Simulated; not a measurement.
# FGeH3: molecular dynamics

Purpose: to follow the molecule's vibrations and see whether its bonds hold. The start is relaxed first. Runs: 150 steps of 0.5 fs under a Langevin thermostat at 300 K; 40 steps of 4 fs under a Nosé-Hoover thermostat at 500 K. SMILES of the start: [F][GeH3].

All numbers below are computed with an electronic-structure code (RHF/def2-TZVP).

## 1. Starting point

Bond lengths: Ge1–F2 1.680 Å, Ge1–H3 1.550 Å, Ge1–H4 1.549 Å, Ge1–H5 1.549 Å. Angles: F2–Ge1–H3 109.5°, F2–Ge1–H4 109.5°, F2–Ge1–H5 109.5°, H3–Ge1–H4 109.5°, H3–Ge1–H5 109.5°, H4–Ge1–H5 109.5°.

As a file:

```xyz
5

Ge    0.0000    0.0000    0.0000
F     0.0000    0.0000    1.6800
H     1.4616    0.0000   -0.5162
H    -0.7300    1.2648   -0.5162
H    -0.7300   -1.2648   -0.5162
```

## 2. Preparing the start

Input file input.yaml:

```yaml
crystal:
  periodic: [false, false, false]
  atoms:
    - { symbol: Ge, position_ang: [0.0, 0.0, 0.0] }
    - { symbol: F, position_ang: [0.0, 0.0, 1.68] }
    - { symbol: H, position_ang: [1.4616, 0.0, -0.5162] }
    - { symbol: H, position_ang: [-0.73, 1.2648, -0.5162] }
    - { symbol: H, position_ang: [-0.73, -1.2648, -0.5162] }
basis:
  gaussian: { orbitals: def2-TZVP }
hamiltonian:
  xc: hf
relax:
  f_tol: 0.02
  max_steps: 40
```

Launch:

```console
> dft run input.yaml --threads 1 --pin off --max-ram 2048MiB --backend cpu --events-out ev --progress --plain --runs-dir out
```

The log of the run (excerpt; [...] marks lines left out):

```text
Warning: RAYON_NUM_THREADS=1 ignored (pool sized by the plan → 1); use --threads N
[...]
Functional definition: HF
[...]
794 factors; their error is unknown
[...]
mean field -59228.92134334 eV, -2176.6227125629 hartree, gradient 2.3e-5 eV, S^2 0.000000; 0 other end points of the search recorded, 0 dependent functions left out
[...]
reference -59228.92134334 eV, -2176.6227125629 hartree; 22, 22 occupied and 75, 75 virtual orbitals, 794 factors
relax step   1: F+E_penalty+E_count = -59228.92134334 eV  Δ(F+E_penalty+E_count) = +0.000e0 eV  max|allowed force component| = 2.016e0 eV/Å  Δτ_max = 0.0000 Å  (31 SCF iters, accepted)
[...]
relax step   3: F+E_penalty+E_count = -59228.97577587 eV  Δ(F+E_penalty+E_count) = -8.337e-3 eV  max|allowed force component| = 1.382e-1 eV/Å  Δτ_max = 0.0250 Å  (30 SCF iters, accepted)
[...]
relax step   4: F+E_penalty+E_count = -59228.97613114 eV  Δ(F+E_penalty+E_count) = -3.553e-4 eV  max|allowed force component| = 1.638e-3 eV/Å  Δτ_max = 0.0050 Å  (31 SCF iters, accepted)
794 factors; their error is unknown
mean field -59228.97613114 eV, -2176.6247259776 hartree, gradient 7.9e-6 eV, S^2 0.000000; 1 other end points of the search recorded, 0 dependent functions left out
[...]
reference -59228.97613114 eV, -2176.6247259776 hartree; 22, 22 occupied and 75, 75 virtual orbitals, 794 factors
Total energy: -59228.97613114 eV, -2176.6247259776 hartree
Atom 0 at     0.000328    -0.000000    -0.055969 Å, force     0.000015    -0.000000     0.001328 eV/Å
Atom 1 at     0.000122    -0.000000     1.661902 Å, force    -0.000017    -0.000000    -0.001638 eV/Å
Atom 2 at     1.466026     0.000000    -0.491329 Å, force     0.000230    -0.000000     0.000089 eV/Å
Atom 3 at    -0.732438     1.269287    -0.491602 Å, force    -0.000114     0.000172     0.000110 eV/Å
Atom 4 at    -0.732438    -1.269287    -0.491602 Å, force    -0.000114    -0.000172     0.000110 eV/Å
Dipole moment:     0.000052     0.000000    -0.461112 e Å
```

Wall time 7 s (1 thread of Arm Neoverse V1, shared host); peak memory 0.15 GiB.

Relaxation path:

| step | energy from step 1 (eV) | largest force component (eV/Å) |
| --- | --- | --- |
| 1 | 0.0000 | 2.0158 |
| 2 | -0.0461 | 0.7308 |
| 3 | -0.0544 | 0.1382 |
| 4 | -0.0548 | 0.0016 |

Step 1 is the start.

After: Bond lengths: Ge1–F2 1.718 Å, Ge1–H3 1.529 Å, Ge1–H4 1.529 Å, Ge1–H5 1.529 Å. Angles: F2–Ge1–H3 106.5°, F2–Ge1–H4 106.6°, F2–Ge1–H5 106.6°, H3–Ge1–H4 112.2°, H3–Ge1–H5 112.2°, H4–Ge1–H5 112.2°.

## 3. Run 1

150 steps of 0.5 fs under a Langevin thermostat at 300 K, from the relaxed start. H is given a mass of 3.016 u.

Input file input.yaml:

```yaml
crystal:
  periodic: [false, false, false]
  atoms:
    - { symbol: Ge, position_ang: [0.000328, 0.0, -0.055969] }
    - { symbol: F, position_ang: [0.000122, 0.0, 1.661902] }
    - { symbol: H, position_ang: [1.466026, 0.0, -0.491329] }
    - { symbol: H, position_ang: [-0.732438, 1.269287, -0.491602] }
    - { symbol: H, position_ang: [-0.732438, -1.269287, -0.491602] }
basis:
  gaussian: { orbitals: def2-TZVP }
hamiltonian:
  xc: hf
md:
  timestep: 0.5
  n_steps: 150
  ensemble: nvt_langevin
  temperature: 300.0
  initial_velocities: maxwell_boltzmann
  seed: 134596
  friction: 0.001
  masses: [{ species: H, mass: 3.016 }]
```

Launch:

```console
> dft run input.yaml --threads 1 --pin off --max-ram 2048MiB --backend cpu --events-out ev --progress --plain --runs-dir out
```

The log of the run (excerpt; [...] marks lines left out):

```text
Warning: RAYON_NUM_THREADS=1 ignored (pool sized by the plan → 1); use --threads N
[...]
Functional definition: HF
[...]
794 factors; their error is unknown
[...]
mean field -59228.97613114 eV, -2176.6247259776 hartree, gradient 2.3e-5 eV, S^2 0.000000; 0 other end points of the search recorded, 0 dependent functions left out
[...]
reference -59228.97613114 eV, -2176.6247259776 hartree; 22, 22 occupied and 75, 75 virtual orbitals, 794 factors
md step     0: t =     0.00 fs  T =   240.0 K  F+E_penalty+E_count = -59228.97613114 eV  E_kin = 0.155112 eV  (30 SCF iters)
[...]
md step    19: t =     9.50 fs  T =   105.2 K  F+E_penalty+E_count = -59228.87493644 eV  E_kin = 0.067983 eV  (51 SCF iters)
[...]
md step    38: t =    19.00 fs  T =   106.2 K  F+E_penalty+E_count = -59228.88621920 eV  E_kin = 0.068630 eV  (30 SCF iters)
[...]
md step    57: t =    28.50 fs  T =   166.7 K  F+E_penalty+E_count = -59228.90293985 eV  E_kin = 0.107723 eV  (30 SCF iters)
[...]
md step    74: t =    37.00 fs  T =   178.6 K  F+E_penalty+E_count = -59228.89411217 eV  E_kin = 0.115435 eV  (30 SCF iters)
md step    75: t =    37.50 fs  T =   176.6 K  F+E_penalty+E_count = -59228.89216690 eV  E_kin = 0.114130 eV  (30 SCF iters)
```

## 4. The output, continued: dynamics from the start

The log, continued (excerpt; [...] marks lines left out):

```text
md step    76: t =    38.00 fs  T =   171.9 K  F+E_penalty+E_count = -59228.88954222 eV  E_kin = 0.111072 eV  (30 SCF iters)
[...]
md step    94: t =    47.00 fs  T =   170.9 K  F+E_penalty+E_count = -59228.89416691 eV  E_kin = 0.110451 eV  (30 SCF iters)
[...]
md step   112: t =    56.00 fs  T =   114.5 K  F+E_penalty+E_count = -59228.85373883 eV  E_kin = 0.073988 eV  (29 SCF iters)
[...]
md step   130: t =    65.00 fs  T =   189.6 K  F+E_penalty+E_count = -59228.89460274 eV  E_kin = 0.122507 eV  (30 SCF iters)
[...]
md step   148: t =    74.00 fs  T =   173.3 K  F+E_penalty+E_count = -59228.87820736 eV  E_kin = 0.111994 eV  (30 SCF iters)
[...]
md step   149: t =    74.50 fs  T =   166.0 K  F+E_penalty+E_count = -59228.87711278 eV  E_kin = 0.107287 eV  (30 SCF iters)
[...]
md step   150: t =    75.00 fs  T =   166.3 K  F+E_penalty+E_count = -59228.87487750 eV  E_kin = 0.107483 eV  (51 SCF iters)
Total energy: -59228.87487750 eV, -2176.6210049748 hartree
Atom 0 at     0.000138     0.031597    -0.086401 Å, force     0.586187    -0.198722     1.935233 eV/Å
Atom 1 at     0.101158    -0.208392     1.670432 Å, force    -0.098720     0.224115    -1.349956 eV/Å
Atom 2 at     1.450109     0.088152    -0.550350 Å, force     0.102325     0.012959    -0.135413 eV/Å
Atom 3 at    -0.661886     1.398640    -0.229334 Å, force    -0.271455    -0.178968    -0.205741 eV/Å
Atom 4 at    -0.672986    -1.246519    -0.557347 Å, force    -0.318337     0.140615    -0.244123 eV/Å
Dipole moment:    -0.077021     0.079362    -0.571787 e Å
```

Run time: 2.7 min. Hardware: 1 thread of Arm Neoverse V1, shared host; peak memory 0.14 GiB.

## 5. The trajectory

The trajectory, every 11 steps (energies from step 0):

| time (fs) | T (K) | potential energy change (meV/atom) |
| --- | --- | --- |
| 0.0 | 240 | 0.0 |
| 5.5 | 164 | 11.4 |
| 11.0 | 94 | 21.5 |
| 16.5 | 85 | 21.0 |
| 22.0 | 157 | 12.5 |
| 27.5 | 181 | 12.9 |
| 33.0 | 165 | 17.2 |
| 38.5 | 164 | 17.9 |
| 44.0 | 149 | 20.9 |
| 49.5 | 196 | 14.8 |
| 55.0 | 121 | 24.6 |
| 60.5 | 198 | 13.6 |
| 66.0 | 167 | 18.6 |
| 71.5 | 158 | 21.0 |
| 75.0 | 166 | 20.3 |

time (fs), T (K) and a bar:
```
      0.0        240 ##############################
      3.5        194 #####################
      6.5        144 ###########
     10.0        105 ####
     13.0         90 #
     16.5         85 
     19.5        115 ######
     23.0        179 ##################
     26.0        190 ####################
     29.5        159 ##############
     32.5        165 ################
     36.0        179 ##################
     39.0        161 ###############
     42.5        144 ###########
     45.5        158 ##############
     49.0        195 #####################
     52.0        157 ##############
     55.5        118 ######
     58.5        150 #############
     62.0        203 #######################
     65.0        190 ####################
     68.5        141 ###########
     71.5        158 ##############
     75.0        166 ################
```

## 6. Positions and forces

Positions (Å) and forces (eV/Å):

```xyz
5
time_fs=9.5 T=105 dE=0.1012
Ge   -0.001    0.007   -0.050    0.065    0.080   -1.176
F    -0.002   -0.036    1.618    0.225   -0.017    1.970
H     1.428    0.026   -0.554    0.346   -0.008   -0.059
H    -0.687    1.322   -0.362   -0.306    0.072   -0.334
H    -0.681   -1.295   -0.407   -0.331   -0.127   -0.401
5
time_fs=19.0 T=106 dE=0.0899
Ge    0.001    0.016   -0.058   -0.271   -0.065   -0.287
F     0.006   -0.073    1.644    0.307    0.033    0.589
H     1.441    0.054   -0.604   -0.133   -0.051    0.161
H    -0.701    1.378   -0.319    0.009   -0.571   -0.211
H    -0.711   -1.325   -0.410    0.088    0.653   -0.251
5
time_fs=28.0 T=175 dE=0.0688
Ge    0.004    0.023   -0.068    0.345   -0.130    1.583
F     0.025   -0.100    1.696    0.211    0.118   -1.307
H     1.432    0.071   -0.612    0.059   -0.058    0.174
H    -0.715    1.308   -0.342   -0.342    0.476   -0.176
H    -0.732   -1.213   -0.492   -0.274   -0.406   -0.274
5
time_fs=37.5 T=177 dE=0.0840
Ge    0.007    0.027   -0.063   -0.599   -0.048    0.873
F     0.053   -0.120    1.702   -0.008    0.100   -1.645
H     1.439    0.073   -0.586    0.064   -0.024    0.175
H    -0.792    1.297   -0.417    0.258   -0.024    0.268
H    -0.798   -1.154   -0.651    0.286   -0.004    0.330
5
time_fs=47.0 T=171 dE=0.0820
Ge    0.002    0.026   -0.053   -0.400    0.345   -1.166
F     0.083   -0.141    1.642   -0.200   -0.066    0.205
H     1.469    0.064   -0.518   -0.214    0.033    0.050
H    -0.813    1.305   -0.444    0.497   -0.280    0.446
H    -0.796   -1.123   -0.723    0.318   -0.031    0.465
5
time_fs=56.0 T=114 dE=0.1224
Ge   -0.005    0.028   -0.056    0.842    0.156   -1.571
F     0.101   -0.159    1.593   -0.248   -0.262    2.113
H     1.463    0.080   -0.445    0.190    0.025   -0.337
H    -0.722    1.292   -0.380   -0.418    0.789   -0.036
H    -0.722   -1.128   -0.669   -0.366   -0.708   -0.169
5
time_fs=65.5 T=172 dE=0.0872
Ge   -0.003    0.030   -0.071    0.275    0.062   -0.299
F     0.107   -0.182    1.623   -0.270   -0.048    0.338
H     1.489    0.088   -0.460   -0.278   -0.006   -0.242
H    -0.691    1.424   -0.301    0.109   -0.831   -0.001
H    -0.704   -1.261   -0.635    0.164    0.823    0.204
5
time_fs=75.0 T=166 dE=0.1013
Ge    0.000    0.032   -0.086    0.586   -0.199    1.935
F     0.101   -0.208    1.670   -0.099    0.224   -1.350
H     1.450    0.088   -0.550    0.102    0.013   -0.135
H    -0.662    1.399   -0.229   -0.272   -0.179   -0.206
H    -0.673   -1.246   -0.557   -0.318    0.141   -0.244
```

On run 1: Against a set 300 K the second half averages 163 K with a spread of 24 K; 19 meV/atom has gone into potential energy, and a thermostat that acts over some 1000 fs has not made it up in 75 fs. No bond forms or breaks.

## 7. Run 2

40 steps of 4 fs under a Nosé-Hoover thermostat at 500 K, starting from the last frame of an earlier run, with new velocities.

Input file input.yaml:

```yaml
crystal:
  periodic: [false, false, false]
  atoms:
    - { symbol: Ge, position_ang: [0.000138, 0.031597, -0.086401] }
    - { symbol: F, position_ang: [0.101158, -0.208392, 1.670432] }
    - { symbol: H, position_ang: [1.450109, 0.088152, -0.55035] }
    - { symbol: H, position_ang: [-0.661886, 1.39864, -0.229334] }
    - { symbol: H, position_ang: [-0.672986, -1.246519, -0.557347] }
basis:
  gaussian: { orbitals: def2-TZVP }
hamiltonian:
  xc: hf
md:
  timestep: 4.0
  n_steps: 40
  ensemble: nvt_nose_hoover
  temperature: 500.0
  initial_velocities: maxwell_boltzmann
  seed: 449103
  nose_hoover: { tau: 300.0, chain_length: 1 }
```

Launch:

```console
> dft run input.yaml --threads 1 --pin off --max-ram 2048MiB --backend cpu --events-out ev --progress --plain --runs-dir out
```

The log of the run (excerpt; [...] marks lines left out):

```text
Warning: RAYON_NUM_THREADS=1 ignored (pool sized by the plan → 1); use --threads N
[...]
Functional definition: HF
[...]
794 factors; their error is unknown
[...]
mean field -59228.87487668 eV, -2176.6210049447 hartree, gradient 2.5e-5 eV, S^2 0.000000; 0 other end points of the search recorded, 0 dependent functions left out
[...]
reference -59228.87487668 eV, -2176.6210049447 hartree; 22, 22 occupied and 75, 75 virtual orbitals, 794 factors
md step     0: t =     0.00 fs  T =   500.0 K  F+E_penalty+E_count = -59228.87487668 eV  E_kin = 0.193890 eV  conserved = -59228.68098668 eV  (30 SCF iters)
[...]
md step    10: t =    40.00 fs  T =   182.9 K  F+E_penalty+E_count = -59228.71225075 eV  E_kin = 0.070915 eV  conserved = -59228.64185669 eV  (27 SCF iters)
[...]
md step    20: t =    80.00 fs  T =   731.2 K  F+E_penalty+E_count = -59228.24020982 eV  E_kin = 0.283527 eV  conserved = -59227.95952904 eV  (51 SCF iters)
[...]
md step    30: t =   120.00 fs  T =   771.3 K  F+E_penalty+E_count = -59228.48276728 eV  E_kin = 0.299092 eV  conserved = -59228.18684682 eV  (29 SCF iters)
[...]
md step    39: t =   156.00 fs  T =   601.0 K  F+E_penalty+E_count = -59228.33240882 eV  E_kin = 0.233072 eV  conserved = -59228.10064273 eV  (35 SCF iters)
[...]
md step    40: t =   160.00 fs  T =   651.0 K  F+E_penalty+E_count = -59228.09297253 eV  E_kin = 0.252442 eV  conserved = -59227.84152434 eV  (49 SCF iters)
Total energy: -59228.09297253 eV, -2176.5922704971 hartree
Atom 0 at    -0.000975     0.030866    -0.069627 Å, force    -5.421727    -1.124499    -0.659580 eV/Å
Atom 1 at     0.125986    -0.203860     1.630526 Å, force    -0.623996    -0.115472    -0.186013 eV/Å
Atom 2 at     1.314474     0.087415    -0.394525 Å, force     4.565721     0.152373    -1.423283 eV/Å
Atom 3 at    -0.765438     1.365316    -0.422982 Å, force     0.282876    -0.691340     0.504908 eV/Å
Atom 4 at    -0.821545    -1.245188    -0.976028 Å, force     1.197127     1.778938     1.763969 eV/Å
Dipole moment:     0.020444     0.100268    -0.387114 e Å
```

It took 43 s on 1 thread of Arm Neoverse V1, shared host; peak memory 0.15 GiB.

## 8. The trajectory

One step in 3; energies are changes from step 0:

| time (fs) | T (K) | potential energy change (meV/atom) | conserved energy change (meV/atom) |
| --- | --- | --- | --- |
| 0.0 | 500 | 0.0 | 0.00 |
| 12.0 | 252 | 21.6 | 2.41 |
| 24.0 | 507 | 2.8 | 3.22 |
| 36.0 | 191 | 31.2 | 7.17 |
| 48.0 | 606 | 2.3 | 10.33 |
| 60.0 | 153 | 58.1 | 30.95 |
| 72.0 | 672 | 66.0 | 78.94 |
| 84.0 | 221 | 142.5 | 120.32 |
| 96.0 | 1010 | 40.4 | 79.21 |
| 108.0 | 767 | 131.7 | 151.68 |
| 120.0 | 771 | 78.4 | 98.83 |
| 132.0 | 488 | 88.7 | 87.28 |
| 144.0 | 853 | 105.9 | 132.82 |
| 156.0 | 601 | 108.5 | 116.07 |
| 160.0 | 651 | 156.4 | 167.89 |

time (fs), T (K) and a bar:
```
      0.0        500 ###########
      8.0        362 ######
     12.0        252 ###
     20.0        417 #########
     28.0        470 ##########
     36.0        191 
     40.0        183 
     48.0        606 ###############
     56.0        352 ######
     64.0        356 ######
     68.0        729 ####################
     76.0        796 ######################
     84.0        221 #
     92.0        879 #########################
     96.0       1010 ##############################
    104.0        577 ##############
    112.0        320 #####
    120.0        771 #####################
    124.0        459 ##########
    132.0        488 ###########
    140.0        891 ##########################
    148.0        426 #########
    152.0        633 ################
    160.0        651 #################
```

## 9. Positions and forces

Extended XYZ, with forces in eV/Å:

```xyz
5
time_fs=20.0 T=417 dE=0.0343
Ge    0.003    0.028   -0.059    0.062    0.176   -2.611
F     0.100   -0.194    1.588   -0.099   -0.323    1.693
H     1.456    0.041   -0.584   -0.204    0.176    0.179
H    -0.807    1.284   -0.385    0.204    0.267    0.297
H    -0.754   -1.081   -0.808    0.038   -0.296    0.442
5
time_fs=40.0 T=183 dE=0.1626
Ge    0.007    0.031   -0.091    0.361    0.057    2.179
F     0.085   -0.214    1.683    0.407    0.373   -1.575
H     1.456    0.236   -0.696   -0.864   -0.494    0.374
H    -0.728    1.373   -0.166   -0.135   -0.148   -0.302
H    -0.812   -1.237   -0.356    0.232    0.212   -0.676
5
time_fs=60.0 T=153 dE=0.2906
Ge   -0.003    0.028   -0.057   -1.407    0.369   -2.365
F     0.116   -0.190    1.577   -0.521   -0.482    2.420
H     1.376   -0.023   -0.422    2.496    0.426   -0.788
H    -0.747    1.325   -0.389    0.033   -0.008    0.262
H    -0.577   -1.109   -0.902   -0.600   -0.306    0.470
5
time_fs=80.0 T=731 dE=0.6347
Ge    0.005    0.031   -0.088    1.961    0.372    1.178
F     0.089   -0.215    1.680    0.408    0.360   -1.700
H     1.640    0.298   -0.804   -2.764   -0.794    1.266
H    -0.797    1.308   -0.221    0.006    0.337   -0.160
H    -0.885   -1.159   -0.408    0.388   -0.275   -0.585
5
time_fs=100.0 T=907 dE=0.1787
Ge   -0.002    0.031   -0.062   -1.721   -0.096   -1.319
F     0.109   -0.200    1.589   -0.243   -0.287    1.727
H     1.357    0.017   -0.495    2.475    0.371   -0.813
H    -0.702    1.392   -0.296   -0.054   -0.499    0.013
H    -0.570   -1.246   -0.751   -0.456    0.510    0.391
5
time_fs=120.0 T=771 dE=0.3921
Ge    0.000    0.030   -0.081    2.842    0.744    0.789
F     0.107   -0.213    1.664   -0.101    0.180   -1.452
H     1.663    0.215   -0.626   -2.666   -0.504    0.807
H    -0.777    1.296   -0.345   -0.023    0.534    0.138
H    -0.832   -1.066   -0.643   -0.052   -0.954   -0.282
5
time_fs=140.0 T=891 dE=0.4388
Ge    0.002    0.033   -0.071    1.914   -0.664   -1.043
F     0.091   -0.212    1.620    0.431    0.082    0.273
H     1.618    0.104   -0.825   -2.564   -0.049    1.329
H    -0.743    1.370   -0.160    0.024   -0.188   -0.343
H    -0.711   -1.302   -0.483    0.195    0.819   -0.215
5
time_fs=160.0 T=651 dE=0.7819
Ge   -0.001    0.031   -0.070   -5.422   -1.125   -0.660
F     0.126   -0.204    1.631   -0.624   -0.116   -0.186
H     1.315    0.087   -0.395    4.566    0.152   -1.423
H    -0.765    1.365   -0.423    0.283   -0.691    0.505
H    -0.822   -1.245   -0.976    1.197    1.779    1.764
```

On run 2: Against a set 500 K the second half averages 660 K with a spread of 223 K. The conserved energy strays from its start by at most 183.89 meV/atom, 433 % of the mean kinetic energy, which is poor: the step of 4 fs is too long for the fastest motion. The bonding pattern survives the run.

## 10. What came out

```
                                     quantity                                     value
                      relaxation of the start                   3 moves, 0.055 eV lower
                                run 1: length                       150 steps of 0.5 fs
      run 1: temperature, first and last step                             240 and 166 K
              run 1: temperature, second half             mean 163 K, from 114 to 209 K
         run 1: potential energy, second half   +19 meV/atom from this run's first step
                run 1: bonds formed or broken                                         0
                                run 2: length                          40 steps of 4 fs
      run 2: temperature, first and last step                             500 and 651 K
              run 2: temperature, second half            mean 660 K, from 221 to 1010 K
         run 2: potential energy, second half  +104 meV/atom from this run's first step
run 2: largest change of the conserved energy                           183.89 meV/atom
                run 2: bonds formed or broken                                         0
```

**Reading.** Mean temperatures of the second halves: 163 K, 660 K. No bond formed or broke in any run. 160 fs on 5 atoms is far too short and small for converged averages. The nuclei move classically, without zero-point motion, which matters most for hydrogen.
